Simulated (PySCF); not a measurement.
# C₄H₄CrN₄ (+3): ligand-field states, part 2 of 2

PySCF 2.14.0. Atoms count from 0. Earlier steps stand in the parts before.

## 5. Ligand-field states: state-averaged CASSCF (bond length × 1.04)

Job settings and geometry (Å):

```
{"job": {"kind": "lf", "basis": {"metal": "x2c-TZVPall", "ligand": "x2c-SVPall"}, "nevpt": true, "reuse": true}, "charge": 3, "metal": "Cr", "open_shell": "d3"}
Cr     0.000000     0.000000     0.000000
N      1.149851     1.149851     1.149851
C      1.813803     1.813803     1.813804
H      2.437342     2.437342     2.437343
N     -1.149851    -1.149851     1.149851
C     -1.813803    -1.813803     1.813804
H     -2.437342    -2.437342     2.437343
N     -1.149851     1.149851    -1.149851
C     -1.813803     1.813803    -1.813804
H     -2.437342     2.437342    -2.437343
N      1.149851    -1.149851    -1.149851
C      1.813803    -1.813803    -1.813804
H      2.437342    -2.437342    -2.437343
```

Method: state-averaged CASSCF of the metal d shell, SC-NEVPT2 on the averaged canonical orbitals, state-interaction spin-orbit coupling.

What it wrote:

```text
basis functions 180, electrons 77, active (3e, 5o)
start from the orbitals of the previous structure
stage 1: DIIS on the effective Fock matrix, level shift 0.30
cycle   1  E = -1415.5692418404  dE = -1.416e+03  max|g| = 8.697e+00
cycle   2  E = -1419.7163889641  dE = -4.147e+00  max|g| = 7.422e-01
cycle   3  E = -1419.8768839076  dE = -1.605e-01  max|g| = 1.177e-01
cycle   4  E = -1419.7183979388  dE =  1.585e-01  max|g| = 5.123e-01
cycle   5  E = -1419.6606007861  dE =  5.780e-02  max|g| = 6.183e-01
cycle   6  E = -1419.3049834215  dE =  3.556e-01  max|g| = 1.085e+00
cycle   7  E = -1419.4212848520  dE = -1.163e-01  max|g| = 9.854e-01
cycle   8  E = -1419.6889659573  dE = -2.677e-01  max|g| = 6.319e-01
cycle   9  E = -1419.8699915824  dE = -1.810e-01  max|g| = 2.156e-01
cycle  10  E = -1419.8538983390  dE =  1.609e-02  max|g| = 2.508e-01
cycle  11  E = -1419.8491770725  dE =  4.721e-03  max|g| = 2.148e-01
cycle  12  E = -1419.7433558778  dE =  1.058e-01  max|g| = 4.078e-01
cycle  13  E = -1419.2261852311  dE =  5.172e-01  max|g| = 9.141e-01
cycle  14  E = -1417.7710599954  dE =  1.455e+00  max|g| = 1.852e+00
cycle  15  E = -1415.3305417686  dE =  2.441e+00  max|g| = 2.921e+00
stage 2: quasi-Newton rotations from the point of smallest gradient
cycle  17  E = -1419.8975945429  dE = -2.071e-02  max|g| = 9.658e-02
cycle  18  E = -1419.9034526603  dE = -5.858e-03  max|g| = 9.126e-03
cycle  19  E = -1419.9035648089  dE = -1.121e-04  max|g| = 1.597e-03
cycle  20  E = -1419.9035706907  dE = -5.882e-06  max|g| = 1.136e-03
cycle  21  E = -1419.9035725681  dE = -1.877e-06  max|g| = 1.541e-04
cycle  22  E = -1419.9035726314  dE = -6.329e-08  max|g| = 2.399e-05
cycle  23  E = -1419.9035726339  dE = -2.480e-09  max|g| = 7.917e-06
converged average energy = -1419.9035726339

 mult deg   label        CASSCF/cm-1   NEVPT2/cm-1
   4   3   4T1                 0.0           0.0
   4   3   4T2              6292.3        7391.6
   2   2   2E              11786.7        8816.1
   2   3   2T1             16885.8       15376.1
   4   1   4A2             13385.5       15684.5
   2   3   2T2             17542.2       15824.8
   4   3   4T1             20311.0       18154.1
   2   3   2T1             22168.1       19929.7
   2   1   2A1             21114.2       20651.1
   2   3   2T2             25076.0       23920.4
   2   3   2T1             25911.7       25201.3
   2   2   2E              26975.5       25717.9
   2   3   2T2             30517.8       28651.8
   2   3   2T1             30673.2       30466.6
   2   2   2E              31718.6       31060.5
   2   3   2T2             40184.3       35410.2
   2   1   2A2             41103.5       36973.3
   2   3   2T1             41175.9       37425.2
   2   2   2E              61831.1       53746.0
   2   3   2T2             62295.1       54668.3

spin-orbit levels / cm-1
      0.00  x4  4T1 1.00
     22.93  x2  4T1 1.00
    303.39  x4  4T1 1.00
    481.60  x2  4T1 1.00
   7493.67  x2  4T2 1.00
   7533.14  x4  4T2 1.00
   7647.44  x2  4T2 1.00
   7654.34  x4  4T2 0.99
   9018.87  x4  2E 0.99
  15457.19  x2  2T1 1.00
  15586.81  x4  2T1 0.89 2T2 0.09
  15835.00  x4  4A2 0.81 2T2 0.12 2T1 0.07
  15880.97  x2  2T2 1.00
  16210.60  x4  2T2 0.79 4A2 0.16 2T1 0.04
  18125.56  x2  4T1 0.98
  18192.01  x4  4T1 0.96 2T1 0.04
  18466.17  x2  4T1 1.00
  18468.20  x4  4T1 1.00
  19986.45  x2  2T1 0.94 2A1 0.04
  20269.09  x4  2T1 0.96 4T1 0.04
```

Run time: 12 s. Hardware: 1 thread of AMD EPYC 7R43, shared host; peak memory 0.45 GiB.

From this job:

```tsv
quantity	value
spin-orbit constant ζ	250 cm⁻¹
```

Powder susceptibility:

```tsv
T (K)	χT (cm³ K/mol)	μ(eff)
2	0.364	1.71
20	0.554	2.10
100	0.878	2.65
300	1.451	3.41
```

## 6. Ligand-field states: state-averaged CASSCF (bond length × 1.08)

Job settings and geometry (Å):

```
{"job": {"kind": "lf", "basis": {"metal": "x2c-TZVPall", "ligand": "x2c-SVPall"}, "nevpt": true, "reuse": true}, "charge": 3, "metal": "Cr", "open_shell": "d3"}
Cr     0.000000     0.000000     0.000000
N      1.194076     1.194076     1.194076
C      1.858028     1.858028     1.858029
H      2.481567     2.481567     2.481568
N     -1.194076    -1.194076     1.194076
C     -1.858028    -1.858028     1.858029
H     -2.481567    -2.481567     2.481568
N     -1.194076     1.194076    -1.194076
C     -1.858028     1.858028    -1.858029
H     -2.481567     2.481567    -2.481568
N      1.194076    -1.194076    -1.194076
C      1.858028    -1.858028    -1.858029
H      2.481567    -2.481567    -2.481568
```

Level: state-averaged CASSCF of the metal d shell, SC-NEVPT2 on the averaged canonical orbitals, state-interaction spin-orbit coupling.

What it wrote:

```text
basis functions 180, electrons 77, active (3e, 5o)
start from the orbitals of the previous structure
stage 1: DIIS on the effective Fock matrix, level shift 0.30
cycle   1  E = -1419.1609588982  dE = -1.419e+03  max|g| = 3.250e+00
cycle   2  E = -1419.8755305369  dE = -7.146e-01  max|g| = 3.161e-01
cycle   3  E = -1419.9024866075  dE = -2.696e-02  max|g| = 4.849e-02
cycle   4  E = -1419.8919295239  dE =  1.056e-02  max|g| = 1.042e-01
cycle   5  E = -1419.8583554061  dE =  3.357e-02  max|g| = 1.945e-01
cycle   6  E = -1419.7527536445  dE =  1.056e-01  max|g| = 3.684e-01
cycle   7  E = -1419.3218153215  dE =  4.309e-01  max|g| = 8.993e-01
cycle   8  E = -1417.7528100594  dE =  1.569e+00  max|g| = 1.745e+00
cycle   9  E = -1414.8704366463  dE =  2.882e+00  max|g| = 2.960e+00
cycle  10  E = -1411.4600576195  dE =  3.410e+00  max|g| = 3.746e+00
cycle  11  E = -1408.9420728364  dE =  2.518e+00  max|g| = 3.401e+00
cycle  12  E = -1407.5641557119  dE =  1.378e+00  max|g| = 3.452e+00
cycle  13  E = -1407.0143052993  dE =  5.499e-01  max|g| = 3.540e+00
cycle  14  E = -1406.8137359364  dE =  2.006e-01  max|g| = 3.571e+00
cycle  15  E = -1406.7674145790  dE =  4.632e-02  max|g| = 3.578e+00
stage 2: quasi-Newton rotations from the point of smallest gradient
cycle  17  E = -1419.9059344017  dE = -3.448e-03  max|g| = 1.121e-02
cycle  18  E = -1419.9061780432  dE = -2.436e-04  max|g| = 9.457e-03
cycle  19  E = -1419.9062548079  dE = -7.676e-05  max|g| = 1.063e-03
cycle  20  E = -1419.9062583760  dE = -3.568e-06  max|g| = 8.585e-04
cycle  21  E = -1419.9062593866  dE = -1.011e-06  max|g| = 1.182e-04
cycle  22  E = -1419.9062594249  dE = -3.830e-08  max|g| = 2.921e-05
cycle  23  E = -1419.9062594270  dE = -2.040e-09  max|g| = 4.598e-06
converged average energy = -1419.9062594270

 mult deg   label        CASSCF/cm-1   NEVPT2/cm-1
   4   3   4T1                 0.0           0.0
   4   3   4T2              5221.7        6222.6
   2   2   2E              13174.4       10348.7
   4   1   4A2             11171.7       13269.9
   2   3   2T1             17236.5       15746.2
   2   3   2T2             17677.2       16053.8
   4   3   4T1             19723.5       17471.6
   2   1   2A1             20486.8       19913.6
   2   3   2T1             22377.1       20199.5
   2   3   2T2             24670.9       23429.5
   2   3   2T1             25206.7       24477.3
   2   2   2E              26408.5       25210.3
   2   3   2T2             29514.7       27602.5
   2   2   2E              30016.4       29063.5
   2   3   2T1             29404.5       29158.2
   2   3   2T2             40281.2       35614.1
   2   3   2T1             40787.0       36815.4
   2   1   2A2             40992.5       36828.9
   2   2   2E              61979.4       53959.3
   2   3   2T2             62221.4       54498.0

spin-orbit levels / cm-1
      0.00  x4  4T1 1.00
     24.23  x2  4T1 1.00
    316.32  x4  4T1 1.00
    503.27  x2  4T1 1.00
   6331.32  x2  4T2 1.00
   6373.29  x4  4T2 0.99
   6492.16  x2  4T2 1.00
   6503.81  x4  4T2 1.00
  10554.34  x4  2E 1.00
  13479.19  x4  4A2 0.99
  15827.81  x2  2T1 1.00
  15960.52  x4  2T1 0.88 2T2 0.12
  16103.51  x2  2T2 1.00
  16419.15  x4  2T2 0.87 2T1 0.12
  17455.17  x2  4T1 0.99
  17538.69  x4  4T1 0.98
  17798.65  x2  4T1 1.00
  17800.49  x4  4T1 1.00
  19996.22  x2  2A1 0.70 2T1 0.30
  20417.22  x2  2T1 0.69 2A1 0.30
```

Wall time 13 s (1 thread of AMD EPYC 7R43, shared host); peak memory 0.45 GiB.

Key values:

```tsv
quantity	value
spin-orbit constant ζ	255 cm⁻¹
```

Powder susceptibility:

```tsv
T (K)	χT (cm³ K/mol)	μ(eff)
2	0.332	1.63
20	0.509	2.02
100	0.833	2.58
300	1.421	3.37
```

## 7. The runs side by side

From the NEVPT2 states (cm⁻¹; the spread is that of the fitted one-electron ligand-field levels):

```tsv
step	setting	ground state	next state	orbital spread	Racah B	ζ	μ(eff), 300 K
2	as given	4T1	2E at 6933	9373	788	243	3.45
3	bond length × 0.92	4T1	2E at 1864	13245	702	221	3.55
4	bond length × 0.96	4T1	2E at 4638	11152	752	234	3.50
5	bond length × 1.04	4T1	4T2 at 7392	7887	816	250	3.41
6	bond length × 1.08	4T1	4T2 at 6223	6658	838	255	3.37
```

## 8. Results

This closing draws on all 2 parts.

| quantity | value |
| --- | --- |
| spin-orbit constant ζ (step 2, state-averaged CASSCF) | 243 cm⁻¹ |
| ground multiplicity, μ(eff) at 300 K (step 2, 4 donors at 1.92 Å) | 4, 3.45 μB |
| ground multiplicity, μ(eff) at 300 K (step 3, 4 donors at 1.76 Å) | 4, 3.55 μB |
| ground multiplicity, μ(eff) at 300 K (step 4, 4 donors at 1.84 Å) | 4, 3.50 μB |
| ground multiplicity, μ(eff) at 300 K (step 5, 4 donors at 1.99 Å) | 4, 3.41 μB |
| ground multiplicity, μ(eff) at 300 K (step 6, 4 donors at 2.07 Å) | 4, 3.37 μB |

What this shows: In step 2, χT goes from 0.40 at 2 K to 1.49 cm³ K/mol at 300 K, as higher levels fill or mix in. The spread of the ligand-field levels runs from 6658 cm⁻¹ (bond length × 1.08) to 13245 cm⁻¹ (bond length × 0.92); μ(eff) at 300 K: 3.37 to 3.55 μB.
